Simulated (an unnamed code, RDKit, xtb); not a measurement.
**C3H9BO3Si: which of the isomers drawn lies lowest?**

A sample of isomers of C3H9BO3Si is drawn. Aim: find which of them has the lowest free energy at 298.15 K, then its properties. The sample is small against all isomers, and the most stable one of this formula need not be in it.

The funnel: GFN2-xTB relaxations, single points with a density functional, relaxations at PBE0-D3(BJ)/def2-SVP, harmonic vibrations (at GFN2-xTB), and a last energy at a higher level. All values are calculated.

## (1) Drawing up candidates

Isomers were taken from a list of plausible structures; this is a sample, not all of them. That gives 12 candidates.

| label | SMILES | spin |
| --- | --- | --- |
| c135 | C=C(C)O[SiH2]B(O)O | singlet |
| c147 | COB(CC=O)O[SiH3] | singlet |
| c170 | OB(O)[C@@H]1CO[SiH2]C1 | singlet |
| c438 | [SiH3]OB1COCCO1 | singlet |
| c477 | OB(O)[Si@@H]1CCOC1 | singlet |
| c490 | COB(C)[SiH2]OC=O | singlet |
| c719 | CO[C@@H]1COB[SiH2]O1 | singlet |
| c756 | [SiH3]O[C@@H]1CCOBO1 | singlet |
| c773 | [SiH3]OB1OCCCO1 | singlet |
| c813 | COB(OC)[SiH2]C=O | singlet |
| c968 | C[C@H](B(O)O)C(=O)[SiH3] | singlet |
| c999 | C=C(OC)[SiH2]B(O)O | singlet |

Candidates are built by distance geometry, with a force field where one applies, in up to four conformers (letters a to d).

## (2) Search with GFN2-xTB

All 47 starts are relaxed the same way. One of them, c135c (taken from a list of plausible isomers, embedded by distance geometry and UFF), in full:

start.xyz

```xyz
17
c135c
C     -3.461971    -0.819298    -2.398855
C     -2.532289     0.042689    -2.110868
C     -1.578127     0.545540    -3.189317
B      0.458579     0.237656     0.170039
O     -2.409933     0.460670    -0.742032
O      1.112230    -0.418603    -0.913153
O      0.962650     0.038818     1.513076
Si    -1.148354     1.370230    -0.076203
H     -4.168238    -1.216431    -1.720304
H     -3.609099    -1.143788    -3.456366
H     -1.588351     1.672675    -3.175480
H     -0.536122     0.202634    -2.969716
H     -1.874813     0.235161    -4.194521
H     -1.521199     1.874927     1.205354
H     -0.773003     2.534642    -0.973910
H      0.649673    -1.242090    -1.056297
H      0.501031    -0.769477     1.822679
```

Started as:

```sh
$ xtb start.xyz --gfn 2 --opt
```

The log of the run, shortened:

```text
* xtb version 6.7.1
[...]
          :  # basis functions                  47          :
[...]
          :  # electrons                        46          :
[...]
          :  Hamiltonian                  GFN2-xTB          :
[...]
          :  net charge                          0          :
          :  unpaired electrons                  0          :
[...]
   *** convergence criteria satisfied after 14 iterations ***
[...]
   *** GEOMETRY OPTIMIZATION CONVERGED AFTER 46 ITERATIONS ***
[...]
   *** convergence criteria satisfied after 3 iterations ***
[...]
         ::                     SUMMARY                     ::
         :::::::::::::::::::::::::::::::::::::::::::::::::::::
         :: total energy             -26.279612056048 Eh    ::
         :: gradient norm              0.000362672304 Eh/a0 ::
         :: HOMO-LUMO gap              4.098960373064 eV    ::
         ::.................................................::
         :: SCC energy               -26.544096219190 Eh    ::
         :: -> isotropic ES            0.100166354693 Eh    ::
         :: -> anisotropic ES          0.003721962903 Eh    ::
         :: -> anisotropic XC          0.002857467865 Eh    ::
         :: -> dispersion             -0.011524328272 Eh    ::
         :: repulsion energy           0.264484163141 Eh    ::
         :: add. restraining           0.000000000000 Eh    ::
         :: total charge               0.000000000000 e     ::
         :::::::::::::::::::::::::::::::::::::::::::::::::::::
[...]
        23        2.0000           -0.3632977              -9.8858 (HOMO)
        24                         -0.2126637              -5.7869 (LUMO)
[...]
     #   Z          covCN         q      C6AA      α(0)
     1   6 C        2.840    -0.147    31.772     9.237
     2   6 C        2.854     0.139    24.958     8.188
     3   6 C        3.756    -0.127    22.994     6.837
     4   5 B        2.508     0.355    17.816     7.350
     5   8 O        1.625    -0.370    20.284     6.079
     6   8 O        1.593    -0.489    22.696     6.429
     7   8 O        1.593    -0.472    22.329     6.377
     8  14 Si       3.578     0.460    99.450    19.175
     9   1 H        0.926     0.045     2.385     2.415
    10   1 H        0.926     0.040     2.446     2.446
    11   1 H        0.925     0.058     2.227     2.333
    12   1 H        0.924     0.046     2.377     2.411
    13   1 H        0.925     0.054     2.266     2.354
    14   1 H        0.918    -0.094     5.361     3.621
[...]
     #   Z sym  total        # sym  WBO       # sym  WBO       # sym  WBO
 ---------------------------------------------------------------------------
     1   6 C    3.974 --     2 C    1.836    10 H    0.977     9 H    0.976
     2   6 C    3.931 --     1 C    1.836     5 O    1.057     3 C    1.016
     3   6 C    3.996 --     2 C    1.016    13 H    0.984    11 H    0.973
                            12 H    0.970
     4   5 B    3.370 --     7 O    1.230     6 O    1.180     8 Si   0.837
     5   8 O    2.326 --     8 Si   1.060     2 C    1.057
     6   8 O    2.146 --     4 B    1.180    16 H    0.894
     7   8 O    2.171 --     4 B    1.230    17 H    0.878
     8  14 Si   3.736 --     5 O    1.060    14 H    0.888    15 H    0.888
                             4 B    0.837
     9   1 H    0.998 --     1 C    0.976
    10   1 H    0.998 --     1 C    0.977
    11   1 H    0.997 --     3 C    0.973
[...]
molecular dipole:
                 x           y           z       tot (Debye)
 q only:        0.378      -0.092      -0.233
   full:        0.563      -0.601      -0.404       2.331
molecular quadrupole (traceless):
[...]
          | TOTAL ENERGY              -26.279612056048 Eh   |
          | GRADIENT NORM               0.000362672304 Eh/α |
          | HOMO-LUMO GAP               4.098960373064 eV   |
           -------------------------------------------------
[...]
```

Hardware: 2 threads of Intel Xeon at 2.70GHz, shared host.

## (3) Distinct minima at GFN2-xTB

47 of the 47 relaxations converged; 13 ended on a minimum already found. 34 distinct structures remain, the lowest 22 here:

| label | start | SMILES after | spin | energy (kcal/mol) |
| --- | --- | --- | --- | --- |
| c773c | drawn | [SiH3]OB1OCCCO1 | singlet | 0.0 |
| c773a | drawn | [SiH3]OB1OCCCO1 | singlet | 0.0 |
| c756b | drawn | [SiH3]O[C@@H]1CCOBO1 | singlet | 20.3 |
| c756c | drawn | [SiH3]O[C@@H]1CCOBO1 | singlet | 21.2 |
| c756d | drawn | [SiH3]O[C@@H]1CCOBO1 | singlet | 23.5 |
| c438b | drawn | [SiH3]OB1COCCO1 | singlet | 35.2 |
| c438c | drawn | [SiH3]OB1COCCO1 | singlet | 36.0 |
| c438a | drawn | [SiH3]OB1COCCO1 | singlet | 36.2 |
| c170c | drawn | OB(O)[C@@H]1CO[SiH2]C1 | singlet | 40.5 |
| c170b | drawn | OB(O)[C@@H]1CO[SiH2]C1 | singlet | 42.0 |
| c170d | drawn | OB(O)[C@@H]1CO[SiH2]C1 | singlet | 43.3 |
| c170a | drawn | OB(O)[C@@H]1CO[SiH2]C1 | singlet | 43.5 |
| c147c | drawn | COB(CC=O)O[SiH3] | singlet | 48.0 |
| c147a | drawn | COB(CC=O)O[SiH3] | singlet | 48.6 |
| c135c | drawn | C=C(C)O[SiH2]B(O)O | singlet | 59.3 |
| c135b | drawn | C=C(C)O[SiH2]B(O)O | singlet | 59.3 |
| c135a | drawn | C=C(C)O[SiH2]B(O)O | singlet | 60.5 |
| c135d | drawn | C=C(C)O[SiH2]B(O)O | singlet | 65.1 |
| c719b | drawn | CO[C@@H]1COB[SiH2]O1 | singlet | 71.6 |
| c719a | drawn | CO[C@@H]1COB[SiH2]O1 | singlet | 73.3 |
| c719d | drawn | CO[C@@H]1COB[SiH2]O1 | singlet | 74.5 |
| c490a | drawn | COB(C)[SiH2]OC=O | singlet | 77.3 |

## (4) Second filter: single points

A choice of the minima (the low ones first, few conformers of a pattern, up to a cap) and the lowest that fell apart get a single point at r2SCAN-D4/def2-SVP on the tight-binding geometry, and one at HF/STO-3G for comparison. The lowest singlets are also tried as triplets at the same geometry (label ending in t). Within 30 kcal/mol but not screened, among others: c756d. The first, c773c:

input.yaml

```yaml
crystal:
  periodic: [false, false, false]
  atoms:
    - {symbol: C, position_ang: [0.656108, 0.224863, 0.394910]}
    - {symbol: C, position_ang: [0.032720, 1.564686, 0.007069]}
    - {symbol: C, position_ang: [-1.448731, 1.340617, -0.289829]}
    - {symbol: B, position_ang: [-0.708995, -0.687984, -1.357621]}
    - {symbol: O, position_ang: [-0.900421, -1.643230, -2.273276]}
    - {symbol: O, position_ang: [0.410509, -0.765456, -0.582692]}
    - {symbol: O, position_ang: [-1.636362, 0.315261, -1.244888]}
    - {symbol: Si, position_ang: [-1.887751, -2.078487, -3.478004]}
    - {symbol: H, position_ang: [-1.409084, -3.430824, -3.757170]}
    - {symbol: H, position_ang: [-1.697630, -1.164594, -4.607740]}
    - {symbol: H, position_ang: [-3.288003, -2.058460, -3.049614]}
    - {symbol: H, position_ang: [1.743488, 0.309302, 0.491756]}
    - {symbol: H, position_ang: [0.243795, -0.119858, 1.352978]}
    - {symbol: H, position_ang: [0.523027, 1.936290, -0.894855]}
    - {symbol: H, position_ang: [0.155891, 2.290255, 0.810307]}
    - {symbol: H, position_ang: [-1.909408, 2.244103, -0.702550]}
    - {symbol: H, position_ang: [-1.980301, 1.063814, 0.630193]}
basis:
  gaussian: {orbitals: def2-SVP}
hamiltonian: {xc: r2scan, dispersion: d4}
scf: {lower_state_search: off}
```

Started as:

```sh
$ dft run input.yaml --threads 2 --pin off --max-ram 5220MiB --events-out events.jsonl --progress --plain --runs-dir runs
```

The log of the run, shortened:

```text
Warning: RAYON_NUM_THREADS=2 ignored (pool sized by the plan → 2); use --threads N
Functional definition: r2SCAN
  name "r2SCAN"
[...]
1775 factors; their error is unknown
[...]
mean field -17941.20323441 eV, -659.3270578803 hartree, gradient 3.5e-6 eV, S^2 0.000000; 0 other end points of the search recorded, 0 dependent functions left out
reference -17941.20324796 eV, -659.3270583781 hartree; 35, 35 occupied and 126, 126 virtual orbitals, 1775 factors
Total energy: -17941.31131524 eV, -659.3310297775 hartree
Checks for a lower state left out: stability, starts, cluster_reference, orbital_swaps, neighbouring_geometries, increment
```

Run time: 3.6 s. Hardware: 2 threads of Intel Xeon at 2.70GHz, shared host.

Relative energies in kcal/mol, each column from its lowest structure that stays in one piece:

| label | SMILES | spin | GFN2-xTB | HF/STO-3G | r2SCAN-D4/def2-SVP |
| --- | --- | --- | --- | --- | --- |
| c773c | [SiH3]OB1OCCCO1 | singlet | 0.0 | 0.0 | 0.0 |
| c773a | [SiH3]OB1OCCCO1 | singlet | 0.0 | 0.5 | 0.4 |
| c756b | [SiH3]O[C@@H]1CCOBO1 | singlet | 20.3 | 41.7 | 38.9 |
| c756c | [SiH3]O[C@@H]1CCOBO1 | singlet | 21.2 | 39.1 | 39.3 |
| c773ct | [SiH3]OB1OCCCO1 | triplet | – | – | 167.3 |
| c756bt | [SiH3]O[C@@H]1CCOBO1 | triplet | – | – | 197.5 |

Measured from c773c, GFN2-xTB misplaces c756b by 19 kcal/mol against r2SCAN-D4/def2-SVP, so minima dropped on its energies alone could hide the lowest isomer.

## (5) Relaxing the best candidates

3 candidates are relaxed at PBE0-D3(BJ)/def2-SVP (chosen among the lowest in one piece, one conformer a pattern, with other spins of them). The first, c773c:

input.yaml: that of step 4 with these lines changed.

```diff
@@ -21,4 +21,10 @@
 basis:
-  gaussian: {orbitals: def2-SVP}
-hamiltonian: {xc: r2scan, dispersion: d4}
-scf: {lower_state_search: off}
+  gaussian:
+    orbitals: def2-SVP
+hamiltonian:
+  xc: pbe0
+  dispersion: d3bj
+scf:
+  lower_state_search: "off"
+relax:
+  f_tol: 0.006
```

Started as:

```sh
$ dft run input.yaml --threads 2 --pin off --max-ram 5220MiB --events-out events.jsonl --progress --plain --runs-dir runs
```

The log of the run, shortened:

```text
Warning: RAYON_NUM_THREADS=2 ignored (pool sized by the plan → 2); use --threads N
[...]
Functional definition: PBE0
  name "PBE0"
[...]
1749 factors; integrals over basis functions are off by at most 5.8e-4 eV
[...]
mean field -17932.82877966 eV, -659.0193023445 hartree, gradient 2.5e-6 eV, S^2 0.000000; 0 other end points of the search recorded, 0 dependent functions left out
[...]
reference -17932.82881483 eV, -659.0193036372 hartree; 35, 35 occupied and 126, 126 virtual orbitals, 1749 factors
relax step   1: F+E_penalty+E_count = -17933.16396520 eV  Δ(F+E_penalty+E_count) = +0.000e0 eV  max|allowed force component| = 9.452e-1 eV/Å  Δτ_max = 0.0000 Å  (16 SCF iters, accepted)
[...]
relax step   5: F+E_penalty+E_count = -17933.30087642 eV  Δ(F+E_penalty+E_count) = -6.627e-3 eV  max|allowed force component| = 8.439e-2 eV/Å  Δτ_max = 0.0295 Å  (20 SCF iters, accepted)
[...]
Atom 8 at    -1.577609    -3.267791    -4.107908 Å, force     0.000223    -0.002139     0.000041 eV/Å
Atom 9 at    -1.905051    -0.869177    -4.345581 Å, force    -0.000044     0.001578    -0.000706 eV/Å
Atom 10 at    -3.235033    -2.130027    -2.737281 Å, force     0.000120    -0.000712     0.000448 eV/Å
Atom 11 at     1.714666     0.378544     0.643736 Å, force     0.000394     0.000307     0.000094 eV/Å
Atom 12 at     0.178651    -0.063618     1.414297 Å, force    -0.000445    -0.000265     0.000639 eV/Å
Atom 13 at     0.571097     1.911385    -0.904210 Å, force     0.000033     0.000039    -0.000066 eV/Å
Atom 14 at     0.053953     2.306701     0.747905 Å, force    -0.000090     0.000361     0.000624 eV/Å
Atom 15 at    -1.874166     2.162623    -0.922850 Å, force    -0.000474     0.000602    -0.000161 eV/Å
Atom 16 at    -2.046880     1.054525     0.453664 Å, force    -0.000117    -0.000383     0.000214 eV/Å
Dipole moment:    -0.058753     0.558804     0.347720 e Å
Checks for a lower state left out: stability, starts, cluster_reference, orbital_swaps, neighbouring_geometries, increment
```

Run time: 1.9 min. Hardware: 2 threads of Intel Xeon at 2.70GHz, shared host.

Energy change by step (eV): 0.0000, -0.1145, -0.1292, -0.1303, -0.1369, -0.1462, -0.1553, -0.1595, -0.1577, -0.1608, -0.1606, -0.1612, -0.1613, -0.1614, -0.1615, -0.1615, -0.1615.

After the run. Some bond lengths: C1–C2 1.517 Å, C2–C3 1.516 Å, B4–O5 1.360 Å, C1–O6 1.409 Å, B4–O6 1.361 Å, C3–O7 1.410 Å, B4–O7 1.370 Å, O5–Si8 1.672 Å, Si8–H9 1.489 Å, Si8–H10 1.492 Å, Si8–H11 1.492 Å, C1–H12 1.101 Å, C1–H13 1.106 Å, C2–H14 1.103 Å, C2–H15 1.101 Å, C3–H16 1.101 Å. Some angles: C1–C2–C3 109.8°, C2–C1–O6 111.5°, C2–C3–O7 111.0°, B4–O5–Si8 127.4°, O5–B4–O6 118.7°, O5–B4–O7 118.3°, O6–B4–O7 123.0°, C1–O6–B4 119.9°, C3–O7–B4 120.4°, C1–C2–H14 109.5°.

## (6) After refinement

| label | spin | r2SCAN-D4/def2-SVP (kcal/mol) | PBE0-D3(BJ)/def2-SVP, relaxed (kcal/mol) | time | note |
| --- | --- | --- | --- | --- | --- |
| c773c | singlet | 0.0 | 0.0 | 1.9 min |  |
| c756b | singlet | 38.9 | 37.5 | 2 min |  |
| c773ct | triplet | 167.3 | 92.2 | 7.6 min | fell apart ([H].[SiH2][O][B]1[O][CH2][CH2][CH2][O]1 ‡) |

‡ marks the bonded skeleton alone, with all bonds drawn single: no Lewis structure was assigned that passes a check against the bond lengths.

c773c: Some bond lengths: C1–C2 1.517 Å, C2–C3 1.516 Å, B4–O5 1.360 Å, C1–O6 1.409 Å, B4–O6 1.361 Å, C3–O7 1.410 Å, B4–O7 1.370 Å, O5–Si8 1.672 Å, Si8–H9 1.489 Å, Si8–H10 1.492 Å, Si8–H11 1.492 Å, C1–H12 1.101 Å, C1–H13 1.106 Å, C2–H14 1.103 Å, C2–H15 1.101 Å, C3–H16 1.101 Å. Some angles: C1–C2–C3 109.8°, C2–C1–O6 111.5°, C2–C3–O7 111.0°, B4–O5–Si8 127.4°, O5–B4–O6 118.7°, O5–B4–O7 118.3°, O6–B4–O7 123.0°, C1–O6–B4 119.9°, C3–O7–B4 120.4°, C1–C2–H14 109.5°.

c756b: Some bond lengths: C1–C2 1.517 Å, C2–C3 1.514 Å, C1–O5 1.391 Å, C3–O6 1.415 Å, B4–O6 1.352 Å, C1–O7 1.409 Å, B4–O7 1.371 Å, O5–Si8 1.683 Å, Si8–H9 1.494 Å, Si8–H10 1.488 Å, Si8–H11 1.491 Å, C1–H12 1.105 Å, C2–H13 1.099 Å, C2–H14 1.102 Å, C3–H15 1.103 Å, C3–H16 1.100 Å. Some angles: C1–C2–C3 109.3°, C2–C1–O5 109.0°, C2–C1–O7 110.8°, O5–C1–O7 110.0°, C2–C3–O6 111.1°, C1–O5–Si8 122.6°, C3–O6–B4 120.3°, O6–B4–O7 122.8°, C1–O7–B4 120.2°, C1–C2–H13 109.3°.

c773ct: Bond lengths: C1–C2 1.517 Å, C2–C3 1.516 Å, B4–O5 1.362 Å, C1–O6 1.409 Å, B4–O6 1.361 Å, C3–O7 1.411 Å, B4–O7 1.369 Å, O5–Si8 1.674 Å, Si8–H9 1.496 Å, Si8–H11 1.500 Å, C1–H12 1.101 Å, C1–H13 1.106 Å, C2–H14 1.103 Å, C2–H15 1.101 Å, C3–H16 1.101 Å, C3–H17 1.106 Å. Some angles: C1–C2–C3 109.7°, C2–C1–O6 111.5°, C2–C3–O7 111.1°, B4–O5–Si8 129.0°, O5–B4–O6 118.3°, O5–B4–O7 118.6°, O6–B4–O7 123.1°, C1–O6–B4 120.0°, C3–O7–B4 120.2°, C1–C2–H14 109.5°.

## (7) Vibrations and thermal terms

The lowest few in one piece go on as finalists (c773ct drops out). In this search the thermal terms come from GFN2-xTB at its own nearest minimum. The first, c773c:

start.xyz

```xyz
17
c773c
C      0.637818     0.244567     0.456487
C      0.006443     1.533510    -0.034789
C     -1.432697     1.277866    -0.438202
B     -0.571276    -0.789254    -1.337497
O     -0.694986    -1.806109    -2.232386
O      0.489108    -0.794175    -0.484141
O     -1.521089     0.198317    -1.341619
Si    -1.894097    -2.007589    -3.380651
H     -1.577609    -3.267791    -4.107908
H     -1.905051    -0.869177    -4.345581
H     -3.235033    -2.130027    -2.737281
H      1.714666     0.378544     0.643736
H      0.178651    -0.063618     1.414297
H      0.571097     1.911385    -0.904210
H      0.053953     2.306701     0.747905
H     -1.874166     2.162623    -0.922850
H     -2.046880     1.054525     0.453664
```

Started as:

```sh
$ xtb start.xyz --gfn 2 --ohess tight
```

The log of the run, shortened:

```text
* xtb version 6.7.1
[...]
          :  # basis functions                  47          :
[...]
          :  # electrons                        46          :
[...]
          :  Hamiltonian                  GFN2-xTB          :
[...]
          :  net charge                          0          :
          :  unpaired electrons                  0          :
[...]
   *** convergence criteria satisfied after 12 iterations ***
[...]
   *** GEOMETRY OPTIMIZATION CONVERGED AFTER 13 ITERATIONS ***
[...]
   *** convergence criteria satisfied after 3 iterations ***
[...]
         ::                     SUMMARY                     ::
         :::::::::::::::::::::::::::::::::::::::::::::::::::::
         :: total energy             -26.374166629968 Eh    ::
         :: gradient norm              0.000209439522 Eh/a0 ::
         :: HOMO-LUMO gap              6.468658527060 eV    ::
         ::.................................................::
         :: SCC energy               -26.596227530164 Eh    ::
         :: -> isotropic ES            0.111912037611 Eh    ::
         :: -> anisotropic ES         -0.004026011284 Eh    ::
         :: -> anisotropic XC          0.000245027416 Eh    ::
         :: -> dispersion             -0.011231127597 Eh    ::
         :: repulsion energy           0.222060900197 Eh    ::
         :: add. restraining           0.000000000000 Eh    ::
         :: total charge               0.000000000000 e     ::
         :::::::::::::::::::::::::::::::::::::::::::::::::::::
[...]
        23        2.0000           -0.4099557             -11.1555 (HOMO)
        24                         -0.1722369              -4.6868 (LUMO)
[...]
molecular dipole:
                 x           y           z       tot (Debye)
 q only:       -0.149       0.636       0.250
   full:        0.043       0.949       0.696       2.993
molecular quadrupole (traceless):
[...]
          | TOTAL ENERGY              -26.374166629973 Eh   |
          | TOTAL ENTHALPY            -26.239906017759 Eh   |
          | TOTAL FREE ENERGY         -26.285296693152 Eh   |
          | GRADIENT NORM               0.000209376974 Eh/α |
[...]
```

## (8) Thermal terms of the finalists

As xtb prints them, at 298.15 K, with its own treatment of low modes:

| label | SMILES | spin | lowest mode (cm⁻¹) | zero-point (kcal/mol) | G − E (kcal/mol) |
| --- | --- | --- | --- | --- | --- |
| c773c | [SiH3]OB1OCCCO1 | singlet | 15 | 77.8 | 55.8 |
| c756b | [SiH3]O[C@@H]1CCOBO1 | singlet | 46 | 77.3 | 56.2 |

## (9) Last filter: a higher level

Single points at CCSD(T)/def2-SVP + MP2/def2-TZVPP - MP2/def2-SVP on the refined geometries decide the order.

c773c, CCSD(T)/def2-SVP:

input.yaml

```yaml
basis:
  gaussian: {orbitals: def2-SVP}
crystal:
  periodic: [false, false, false]
  atoms:
    - {symbol: C, position_ang: [0.637818, 0.244567, 0.456487]}
    - {symbol: C, position_ang: [0.006443, 1.533510, -0.034789]}
    - {symbol: C, position_ang: [-1.432697, 1.277866, -0.438202]}
    - {symbol: B, position_ang: [-0.571276, -0.789254, -1.337497]}
    - {symbol: O, position_ang: [-0.694986, -1.806109, -2.232386]}
    - {symbol: O, position_ang: [0.489108, -0.794175, -0.484141]}
    - {symbol: O, position_ang: [-1.521089, 0.198317, -1.341619]}
    - {symbol: Si, position_ang: [-1.894097, -2.007589, -3.380651]}
    - {symbol: H, position_ang: [-1.577609, -3.267791, -4.107908]}
    - {symbol: H, position_ang: [-1.905051, -0.869177, -4.345581]}
    - {symbol: H, position_ang: [-3.235033, -2.130027, -2.737281]}
    - {symbol: H, position_ang: [1.714666, 0.378544, 0.643736]}
    - {symbol: H, position_ang: [0.178651, -0.063618, 1.414297]}
    - {symbol: H, position_ang: [0.571097, 1.911385, -0.904210]}
    - {symbol: H, position_ang: [0.053953, 2.306701, 0.747905]}
    - {symbol: H, position_ang: [-1.874166, 2.162623, -0.922850]}
    - {symbol: H, position_ang: [-2.046880, 1.054525, 0.453664]}
total_charge: 0
correlation: {method: ccsd_t, frozen_orbitals: {H: 0, B: 1, O: 1, C: 1, Si: 5}}
```

Started as:

```sh
$ dft run input.yaml --threads 2 --pin off --max-ram 5220MiB --events-out events.jsonl --progress --plain --runs-dir runs
```

The log of the run, shortened:

```text
Warning: RAYON_NUM_THREADS=2 ignored (pool sized by the plan → 2); use --threads N
Functional definition: HF
  name "HF"
[...]
1596 factors; integrals over basis functions are off by at most 1.2e-3 eV
[...]
mean field -17874.53100373 eV, -656.8768985947 hartree, gradient 1.5e-6 eV, S^2 0.000000; 0 other end points of the search recorded, 0 dependent functions left out
12 core orbitals not correlated: weight in the atoms' cores, before any rotation towards them, 1.000 or more for the frozen orbitals, at most 0.000 for the correlated occupied ones
reference -17874.53100373 eV, -656.8768985947 hartree; 23, 23 occupied and 126, 126 virtual orbitals, 1596 factors
second order -30.77654761 eV of doubles, -0.00000000 eV of singles
cycle   1  -31.65694941 eV  change   -8.8e-1 eV  update   1.3e-1
[...]
cycle   9  -32.65248233 eV  change   -1.2e-5 eV  update   1.6e-5
perturbative correction -0.90250736 eV, -0.0331665338 hartree
Total energy: -17908.08599342 eV, -658.1100217214 hartree
```

Wall time 77 s (2 threads of Intel Xeon at 2.70GHz, shared host); peak memory 1.8 GiB.

(Continued in part 2 of 2.)
